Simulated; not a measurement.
# ThPb3: a line through a two-coordinate scan

One line of a two-coordinate grid on ThPb3 (Pm-3m, No. 221; 4 atoms in the cell): engineering shear strain xy is varied, at strain +e along x and -e along y = −7.00 %.

Method: DFT PBEsol, scalar-relativistic, plane waves, PAW.

## Step 1: Starting point

Symmetry: Pm-3m, No. 221, cubic system. The conventional cell has a = 4.837 Å, b = 4.837 Å, c = 4.837 Å, α = 90.00°, β = 90.00°, γ = 90.00°. Around Th (site symmetry m-3m) lie 12 Pb at 3.42 Å. Around Pb (site symmetry 4/mmm) lie 4 Th at 3.42 Å and 8 Pb at 3.42 Å.

Coordinates:

```xyz
4
Lattice="4.8366 0.0000 0.0000 0.0000 4.8366 0.0000 0.0000 0.0000 4.8366" Properties=species:S:1:pos:R:3 pbc="T T T"
Th    0.0000    0.0000    0.0000
Pb    0.0000    2.4183    2.4183
Pb    2.4183    2.4183    0.0000
Pb    2.4183    0.0000    2.4183
```

It is the result of an earlier relaxation at this level (volume 28.29 Å³/atom; gap on the mesh: none (metal)).

## Step 2: The scan

The energy is mapped over two homogeneous strains (x along [1 0 0], y along [0 1 0], z along [0 0 1] of the conventional cell).

- engineering shear strain xy: 9 values from −14.0 to 14.0 %
- strain +e along x and -e along y: 9 values from −7.00 to 7.00 %

Nothing else is relaxed (symmetry fixes all fractional coordinates). Energies count from the relaxed crystal. Points are written as (first, second).

## Step 3: Point (−14.0 %, −7.00 %)

input.yaml reads:

```yaml
crystal:
  lattice:
    - [4.4980637281, -0.3385639365, 0.0]
    - [-0.3385639365, 5.1751916011, 0.0]
    - [0.0, 0.0, 4.8366276646]
  atoms:
    - { symbol: Th, position: [0.0, 0.0, 0.0] }
    - { symbol: Pb, position: [0.0, 0.5, 0.5] }
    - { symbol: Pb, position: [0.5, 0.5, 0.0] }
    - { symbol: Pb, position: [0.5, 0.0, 0.5] }
basis:
  ecutwfc: 420
kpoints:
  mp_grid: { grid: [8, 8, 8] }
hamiltonian:
  xc: pbesol
scf:
  occupations: { method: gaussian, width: 0.15 }
output:
  forces: true
  stress: true
  eigenvalues: true
```

The run is started by

```sh
$ dft run input.yaml --threads 4 --pin off --max-ram 10240MiB --backend cpu --events-out ev --progress --plain --runs-dir out
```

What it wrote, cut to the lines that bear on the results:

```text
Warning: RAYON_NUM_THREADS=4 ignored (pool sized by the plan → 4); use --threads N
[...]
Pseudopotentials: kind: paw
Pseudopotential: Th, paw, valence charge 12, recommended cutoff 420 eV (normal), Th.paw
Pseudopotential: Pb, paw, valence charge 14, recommended cutoff 420 eV (normal), Pb.paw
Functional definition: PBEsol
[...]
Crystal: 4 atoms, lattice volume = 112.034 Å³
Basis set: ecut = 420 eV, 2197 PW (Γ), exchange–correlation on 64×72×72 points (8 copies of the dense FFT grid, shifted against one another)
Bands: 33, of which v1, the nominal top of the filled ones, is band 27 counted from 1 (26 counted from 0)
Symmetry: 4 space group operations
Space group: P2/m (ITA 10), of the structure as read, at distance tolerance 4.8e-5 Å
k-points: 170 of 512
[...]
SCF iter   1: F=—  HF=-48321.727630 eV  |F-HF|=—  |Δ(HF+E_count)|=         —  Δρ=4.24e-3  dr2=3.83e-2  ethr=1.77e-3  ⟨swp⟩=5.7  Hψ=22857  notcnv=0
[...]
SCF iter   7: F=-48321.723129 eV  HF=-48321.723129 eV  |F-HF|=6.08e-9  |Δ(HF+E_count)|=   1.84e-8  Δρ=2.97e-6  dr2=1.37e-8  ethr=1.85e-10  ⟨swp⟩=10.5  Hψ=29013  notcnv=0
[...]
SCF converged after 7 iterations
Free energy (F): -48321.723129 eV
[...]
E sigma→0 (E₀):  -48321.705441 eV
Entropy (-TS):   -0.035376 eV (-8.844 meV/atom)
Fermi energy:    13.657909 eV
[...]
--- Forces (eV/Å), atoms counted from 1 ---
  atom   1  Th     0.00000000     0.00000000     0.00000000
  atom   2  Pb     0.00000000     0.00000000     0.00000000
  atom   3  Pb     0.00000000    -0.00000000     0.00000000
  atom   4  Pb     0.00000000     0.00000000     0.00000000
[...]
--- Stress (GPa, compression-positive) ---
        4.837978       5.223361      -0.000000
        5.223360       2.225439       0.000000
       -0.000000       0.000000       0.754028
  P = ⅓ Tr σ = 2.6058 GPa (26.058 kbar)
--- Band table (eV; the first three rows and the last of 170) ---
[...]
```

Run time: 7.5 s. Hardware: 4 threads of Arm Neoverse V2, shared host; peak memory 0.74 GiB.

On the map this point reads 83 meV/atom.

## Step 4: Point (−10.5 %, −7.00 %)

Changes to input.yaml since step 3:

```diff
@@ -2,4 +2,4 @@
   lattice:
-    - [4.4980637281, -0.3385639365, 0.0]
-    - [-0.3385639365, 5.1751916011, 0.0]
+    - [4.4980637281, -0.2539229524, 0.0]
+    - [-0.2539229524, 5.1751916011, 0.0]
     - [0.0, 0.0, 4.8366276646]
```

The run is started by

```sh
$ dft run input.yaml --threads 4 --pin off --max-ram 10240MiB --backend cpu --events-out ev --progress --plain --runs-dir out
```

What it wrote, cut to the lines that bear on the results:

```text
Warning: RAYON_NUM_THREADS=4 ignored (pool sized by the plan → 4); use --threads N
[...]
[... 4 set-up lines as earlier in the session ...]
[...]
Crystal: 4 atoms, lattice volume = 112.277 Å³
Basis set: ecut = 420 eV, 2197 PW (Γ), exchange–correlation on 64×72×72 points (8 copies of the dense FFT grid, shifted against one another)
Bands: 33, of which v1, the nominal top of the filled ones, is band 27 counted from 1 (26 counted from 0)
[... 2 set-up lines as earlier in the session ...]
k-points: 170 of 512
[...]
SCF iter   1: F=—  HF=-48321.843767 eV  |F-HF|=—  |Δ(HF+E_count)|=         —  Δρ=4.34e-3  dr2=4.21e-2  ethr=1.77e-3  ⟨swp⟩=5.6  Hψ=22642  notcnv=0
[...]
SCF iter   7: F=-48321.838301 eV  HF=-48321.838301 eV  |F-HF|=5.94e-9  |Δ(HF+E_count)|=   9.95e-9  Δρ=2.91e-6  dr2=1.36e-8  ethr=1.85e-10  ⟨swp⟩=10.4  Hψ=28758  notcnv=0
[...]
SCF converged after 7 iterations
Free energy (F): -48321.838301 eV
[...]
E sigma→0 (E₀):  -48321.820997 eV
Entropy (-TS):   -0.034608 eV (-8.652 meV/atom)
Fermi energy:    13.627420 eV
[...]
--- Forces (eV/Å), atoms counted from 1 ---
  atom   1  Th     0.00000000     0.00000000     0.00000000
  atom   2  Pb     0.00000000     0.00000000     0.00000000
  atom   3  Pb     0.00000000     0.00000000     0.00000000
  atom   4  Pb     0.00000000     0.00000000     0.00000000
[...]
--- Stress (GPa, compression-positive) ---
        3.791847       3.761511       0.000000
        3.761511       0.872973      -0.000000
        0.000000      -0.000000       0.751726
  P = ⅓ Tr σ = 1.8055 GPa (18.055 kbar)
--- Band table (eV; the first three rows and the last of 170) ---
[...]
```

It took 7.4 s on 4 threads of Arm Neoverse V2, shared host; peak memory 0.74 GiB.

Energy on the map's scale: 54 meV/atom.

## Step 5: Grid point (−7.0 %, −7.00 %)

Changes to input.yaml since step 4:

```diff
@@ -2,4 +2,4 @@
   lattice:
-    - [4.4980637281, -0.2539229524, 0.0]
-    - [-0.2539229524, 5.1751916011, 0.0]
+    - [4.4980637281, -0.1692819683, 0.0]
+    - [-0.1692819683, 5.1751916011, 0.0]
     - [0.0, 0.0, 4.8366276646]
```

The run is started by

```sh
$ dft run input.yaml --threads 4 --pin off --max-ram 10240MiB --backend cpu --events-out ev --progress --plain --runs-dir out
```

What it wrote, cut to the lines that bear on the results:

```text
Warning: RAYON_NUM_THREADS=4 ignored (pool sized by the plan → 4); use --threads N
[...]
[... 4 set-up lines as earlier in the session ...]
[...]
Crystal: 4 atoms, lattice volume = 112.450 Å³
Basis set: ecut = 420 eV, 2187 PW (Γ), exchange–correlation on 64×72×72 points (8 copies of the dense FFT grid, shifted against one another)
Bands: 33, of which v1, the nominal top of the filled ones, is band 27 counted from 1 (26 counted from 0)
[... 2 set-up lines as earlier in the session ...]
k-points: 170 of 512
[...]
SCF iter   1: F=—  HF=-48321.922510 eV  |F-HF|=—  |Δ(HF+E_count)|=         —  Δρ=4.41e-3  dr2=4.43e-2  ethr=1.77e-3  ⟨swp⟩=5.6  Hψ=22747  notcnv=0
[...]
SCF iter   7: F=-48321.916384 eV  HF=-48321.916384 eV  |F-HF|=5.49e-9  |Δ(HF+E_count)|=   7.58e-9  Δρ=2.86e-6  dr2=1.34e-8  ethr=1.85e-10  ⟨swp⟩=10.5  Hψ=28581  notcnv=0
[...]
SCF converged after 7 iterations
Free energy (F): -48321.916384 eV
[...]
E sigma→0 (E₀):  -48321.899917 eV
Entropy (-TS):   -0.032935 eV (-8.234 meV/atom)
Fermi energy:    13.603261 eV
[...]
--- Forces (eV/Å), atoms counted from 1 ---
  atom   1  Th     0.00000000    -0.00000000     0.00000000
  atom   2  Pb     0.00000000     0.00000000     0.00000000
  atom   3  Pb     0.00000000     0.00000000     0.00000000
  atom   4  Pb     0.00000000    -0.00000000     0.00000000
[...]
--- Stress (GPa, compression-positive) ---
        3.083436       2.405551      -0.000000
        2.405551      -0.102181       0.000000
       -0.000000       0.000000       0.748063
  P = ⅓ Tr σ = 1.2431 GPa (12.431 kbar)
--- Band table (eV; the first three rows and the last of 170) ---
[...]
```

Wall time 7.5 s (4 threads of Arm Neoverse V2, shared host); peak memory 0.75 GiB.

On the map this point reads 34 meV/atom.

## Step 6: A further run, with the input changed

Changes to input.yaml since step 5:

```diff
@@ -18,5 +18,9 @@
   occupations: { method: gaussian, width: 0.15 }
+  max_iter: 50
 output:
   forces: true
+  eigenvalues: true
   stress: true
-  eigenvalues: true
+magnetization:
+  spin_polarized: true
+  initial_magnetization: 15
```

The run is started by

```sh
$ dft run input.yaml --threads 4 --pin off --max-ram 10240MiB --backend cpu --events-out ev --progress --plain --runs-dir out
```

What it wrote, cut to the lines that bear on the results:

```text
Warning: where an SCF of this run starts from atoms to list the orders of its open shells, Th (site 0, from 0) starts with 0.37 μB on its 5f shell and 1.63 μB on its 6d shell, in the place of the 3.75 μB that the deck gives it: its open shells can hold no more by Hund's first rule. To [...]
Warning: RAYON_NUM_THREADS=4 ignored (pool sized by the plan → 4); use --threads N
[...]
[... 4 set-up lines as earlier in the session ...]
[...]
Crystal: 4 atoms, lattice volume = 112.450 Å³
Basis set: ecut = 420 eV, 2187 PW (Γ), exchange–correlation on 64×72×72 points (8 copies of the dense FFT grid, shifted against one another)
Bands: 42, of which v1, the nominal top of the filled ones, is band 27 counted from 1 (26 counted from 0)
[... 2 set-up lines as earlier in the session ...]
Magnetic group: BNS 10.42 (UNI 49), of the structure as read, at distance tolerance 4.8e-5 Å
k-points: 170 of 512
[...]
WARN: the starting moments were not kept: the SCF closed with an absolute magnetisation of 2.0e-6 μB, where they sum to 15 μB in size (4 sites). That is at most 0.1 of that sum. Measured as dr2_m measures the in/out step, that magnetisation stands 1.3e-13 eV from none, at or under the [...]
SCF converged after 13 iterations
Magnetization: -0.0000 μB (27.0000 up, 27.0000 down)
Absolute magnetization: 0.0000 μB (∫|ρ↑−ρ↓|, with the PAW one-centre terms)
Spin contamination: 0.0000 ħ² per cell (⟨S²⟩ above its minimum at these occupations)
Per-site moments (μB) at R_I (Å): [(-5.352333563719593e-7, 1.3627210934249998), (8.839779023017811e-8, 1.3627210934249998), (5.9091355691738165e-8, 1.3627210934249998), (1.4992098784814295e-8, 1.3627210934249998)]
Free energy (F): -48321.916384 eV
[...]
E sigma→0 (E₀):  -48321.899917 eV
Entropy (-TS):   -0.032934 eV (-8.234 meV/atom)
Fermi energy:    13.603272 eV
[...]
--- Forces (eV/Å), atoms counted from 1 ---
  atom   1  Th     0.00000000    -0.00000000     0.00000000
  atom   2  Pb     0.00000000    -0.00000000     0.00000000
  atom   3  Pb    -0.00000000     0.00000000     0.00000000
  atom   4  Pb     0.00000000    -0.00000000     0.00000000
[...]
--- Stress (GPa, compression-positive) ---
        3.083387       2.405587      -0.000000
        2.405587      -0.102076       0.000000
       -0.000000       0.000000       0.748030
  P = ⅓ Tr σ = 1.2431 GPa (12.431 kbar)
--- Band table (eV; the first three rows and the last of 340) ---
[...]
```

Wall time 30 s (4 threads of Arm Neoverse V2, shared host); peak memory 1.2 GiB.

## Step 7: Can this result be trusted?

The program finished normally, with warnings (given moment on shells, seeded moment not kept). Its log warns: «where an SCF of this run starts from atoms to list the orders of its open shells, Th (site 0, from 0) starts with 0.37 μB on its 5f shell and 1.63 μB on its 6d shell ...»

Look at the input: magnetization.spin_polarized is true; magnetization.initial_magnetization is 15. The danger in general: unrealistic starting moment. The run ends with a total moment of 0.00 μB. No harm here: the energy lies within 1 meV an atom of the sound run's.

The way back: delete magnetization.spin_polarized and magnetization.initial_magnetization (the default then holds).

```tsv
run	ending	energy change	pressure (GPa)	gap (eV)	force (eV/Å)	cycles	time
step 5	converged	0	1.2	0.00	0.00	7	7.5 s
altered	converged	0.0 meV/atom	1.2	0.00	0.00	13	30 s
```

With the changed spin polarisation the energy stays within 0.5 meV/atom: no moment survives, so both runs end on the same non-magnetic state.

## Step 8: Point (−3.5 %, −7.00 %)

Changes to input.yaml since step 5:

```diff
@@ -2,4 +2,4 @@
   lattice:
-    - [4.4980637281, -0.1692819683, 0.0]
-    - [-0.1692819683, 5.1751916011, 0.0]
+    - [4.4980637281, -0.0846409841, 0.0]
+    - [-0.0846409841, 5.1751916011, 0.0]
     - [0.0, 0.0, 4.8366276646]
```

The run is started by

```sh
$ dft run input.yaml --threads 4 --pin off --max-ram 10240MiB --backend cpu --events-out ev --progress --plain --runs-dir out
```

What it wrote, cut to the lines that bear on the results:

```text
Warning: RAYON_NUM_THREADS=4 ignored (pool sized by the plan → 4); use --threads N
[...]
[... 4 set-up lines as earlier in the session ...]
[...]
Crystal: 4 atoms, lattice volume = 112.554 Å³
Basis set: ecut = 420 eV, 2185 PW (Γ), exchange–correlation on 64×72×72 points (8 copies of the dense FFT grid, shifted against one another)
Bands: 33, of which v1, the nominal top of the filled ones, is band 27 counted from 1 (26 counted from 0)
[... 2 set-up lines as earlier in the session ...]
k-points: 170 of 512
[...]
SCF iter   1: F=—  HF=-48321.967788 eV  |F-HF|=—  |Δ(HF+E_count)|=         —  Δρ=4.47e-3  dr2=4.61e-2  ethr=1.77e-3  ⟨swp⟩=5.6  Hψ=22501  notcnv=0
[...]
SCF iter   7: F=-48321.961222 eV  HF=-48321.961222 eV  |F-HF|=5.44e-9  |Δ(HF+E_count)|=   6.02e-9  Δρ=2.84e-6  dr2=1.34e-8  ethr=1.85e-10  ⟨swp⟩=10.3  Hψ=28616  notcnv=0
[...]
SCF converged after 7 iterations
Free energy (F): -48321.961222 eV
[...]
E sigma→0 (E₀):  -48321.945194 eV
Entropy (-TS):   -0.032055 eV (-8.014 meV/atom)
Fermi energy:    13.585034 eV
[...]
--- Forces (eV/Å), atoms counted from 1 ---
  atom   1  Th     0.00000000     0.00000000     0.00000000
  atom   2  Pb     0.00000000     0.00000000     0.00000000
  atom   3  Pb     0.00000000     0.00000000     0.00000000
  atom   4  Pb     0.00000000     0.00000000     0.00000000
[...]
--- Stress (GPa, compression-positive) ---
        2.721793       1.174411       0.000000
        1.174411      -0.662931       0.000000
        0.000000       0.000000       0.667300
  P = ⅓ Tr σ = 0.9087 GPa (9.087 kbar)
--- Band table (eV; the first three rows and the last of 170) ---
[...]
```

It took 7.5 s on 4 threads of Arm Neoverse V2, shared host; peak memory 0.74 GiB.

On the map this point reads 23 meV/atom.

## Step 9: The run at (0.0 %, −7.00 %)

Changes to input.yaml since step 8:

```diff
@@ -2,4 +2,4 @@
   lattice:
-    - [4.4980637281, -0.0846409841, 0.0]
-    - [-0.0846409841, 5.1751916011, 0.0]
+    - [4.4980637281, 0.0, 0.0]
+    - [0.0, 5.1751916011, 0.0]
     - [0.0, 0.0, 4.8366276646]
@@ -22 +22,5 @@
   eigenvalues: true
+  write_density: true
+  write_potential: true
+  elf: true
+  volumetric_format: npy
```

The run is started by

```sh
$ dft run input.yaml --threads 4 --pin off --max-ram 10240MiB --backend cpu --events-out ev --progress --plain --runs-dir out
```

What it wrote, cut to the lines that bear on the results:

```text
Warning: RAYON_NUM_THREADS=4 ignored (pool sized by the plan → 4); use --threads N
[...]
[... 4 set-up lines as earlier in the session ...]
[...]
Crystal: 4 atoms, lattice volume = 112.589 Å³
Basis set: ecut = 420 eV, 2187 PW (Γ), exchange–correlation on 64×72×72 points (8 copies of the dense FFT grid, shifted against one another)
Bands: 33, of which v1, the nominal top of the filled ones, is band 27 counted from 1 (26 counted from 0)
Symmetry: 8 space group operations
Space group: Pmmm (ITA 47), of the structure as read, at distance tolerance 4.8e-5 Å
k-points: 125 of 512
[...]
SCF iter   1: F=—  HF=-48321.982755 eV  |F-HF|=—  |Δ(HF+E_count)|=         —  Δρ=4.50e-3  dr2=4.70e-2  ethr=1.77e-3  ⟨swp⟩=5.6  Hψ=16663  notcnv=0
[...]
SCF iter   7: F=-48321.975888 eV  HF=-48321.975888 eV  |F-HF|=6.03e-9  |Δ(HF+E_count)|=   4.59e-9  Δρ=2.95e-6  dr2=1.47e-8  ethr=1.85e-10  ⟨swp⟩=15.1  Hψ=33283  notcnv=0
[...]
SCF converged after 7 iterations
Free energy (F): -48321.975888 eV
[...]
E sigma→0 (E₀):  -48321.959985 eV
Entropy (-TS):   -0.031806 eV (-7.951 meV/atom)
Fermi energy:    13.577748 eV
[...]
--- Forces (eV/Å), atoms counted from 1 ---
  atom   1  Th     0.00000000     0.00000000     0.00000000
  atom   2  Pb     0.00000000     0.00000000     0.00000000
  atom   3  Pb     0.00000000     0.00000000     0.00000000
  atom   4  Pb     0.00000000    -0.00000000     0.00000000
[...]
--- Stress (GPa, compression-positive) ---
        2.638955       0.000000      -0.000000
        0.000000      -0.850769      -0.000000
       -0.000000      -0.000000       0.599780
  P = ⅓ Tr σ = 0.7960 GPa (7.960 kbar)
--- Band table (eV; the first three rows and the last of 125) ---
[...]
```

It took 7.4 s on 4 threads of Arm Neoverse V2, shared host; peak memory 0.66 GiB.

Density in the ac plane at y = 0.000 (fractional), which holds Th and Pb.

Ten even steps from '0' (0.08 e/Å³) to '9' (9.69 e/Å³):
```
0011100000000000001110
1111000000000000000111
1111000000000000000111
0000000000000000000000
0000000000000000000000
0000000000000000000000
0000000001121100000000
0000000012444210000000
0000000124787421000000
0000000135898531000000
0000000124787421000000
0000000012444210000000
0000000001121100000000
0000000000000000000000
0000000000000000000000
0000000000000000000000
1111000000000000000111
1111000000000000000111
0011100000000000001110
0011100000000000001110
```
Columns run along a and rows up along c, over one cell in 22 and 20 even steps from the bottom left corner. Atoms in the plane (fractional): Th at (0.00, 0.00), Pb at (0.50, 0.50).

ELF in the same plane.

Ten even steps from ' ' (0.00) to '@' (0.81):
```
    ==@@@@%%==::....::::::....::==%%@@@@==  
==**%%@@@@##--::..::------::..::--##@@@@%%**
@@@@@@@@##++--::----======----::--++##@@@@@@
@@@@%%##++------==++++++++++==------++##%%@@
++++==------====++++++==++++++====------==++
::::::::--==++++++==========++++++==--::::::
......::==++++======------======++++==::....
....::--==++======::......::======++==--::..
::::--==++======--..      ..--======++==--::
::::--==========::          ::==========--::
::::--==++======--..      ..--======++==--::
....::--==++======::......::======++==--::..
......::==++++======------======++++==::....
::::::::--==++++++==========++++++==--::::::
++++==------====++++++==++++++====------==++
@@@@%%##++------==++++++++++==------++##%%@@
@@@@@@@@##++--::----======----::--++##@@@@@@
==**%%@@@@##--::..::------::..::--##@@@@%%**
    ==@@@@%%==::....::::::....::==%%@@@@==  
    ::%%@@%%++::......::......::++%%@@%%::  
```
Columns run along a and rows up along c, over one cell in 22 and 20 even steps from the bottom left corner. Atoms in the plane (fractional): Th at (0.00, 0.00), Pb at (0.50, 0.50).

Both are smooth PAW fields of the valence electrons: close to the nuclei they are not physical.

Energy on the map's scale: 19 meV/atom.

## Step 10: What came out

| engineering shear strain xy (%) | step | energy (meV/atom) | slope (meV/atom per %) | pressure (GPa) |
| --- | --- | --- | --- | --- |
| −14.0 | 3 | 83 | −9.7 | 2.61 |
| −10.5 | 4 | 54 | −6.9 | 1.81 |
| −7.0 | 5 | 34 | −4.3 | 1.24 |
| −3.5 | 8 | 23 | −2.1 | 0.91 |
| 0.0 | 9 | 19 | 0.0 | 0.80 |
| 3.5 | – | 23 | 2.1 | 0.91 |
| 7.0 | – | 34 | 4.3 | 1.24 |
| 10.5 | – | 54 | 6.9 | 1.81 |
| 14.0 | – | 83 | 9.7 | 2.61 |

Energies count from the relaxed crystal. Rows without a step come from runs not printed here or follow by symmetry. Slopes come from the forces and the stress, not from differences of energies.

```tsv
run	outcome
step 6, run with spin_polarized true, initial_magnetization 15 (against step 5)	converged, 13 SCF cycles
```

What this shows: Along the line the energy is lowest at 0.0 %, 19 meV/atom from the zero. Energies and slopes round the minimum, fitted together, put the minimum at 0.00 %, with a curvature of about 0.6 meV/atom per %². Divided by the reference volume, that is a stiffness of about 34 GPa for this pattern of strain. The highest point, at −14.0 %, lies 63 meV/atom above the lowest. This is one cut through a surface in two coordinates; the map's lowest point lies off it. These runs have no spin-orbit coupling; with Pb, Th it would split and shift bands.
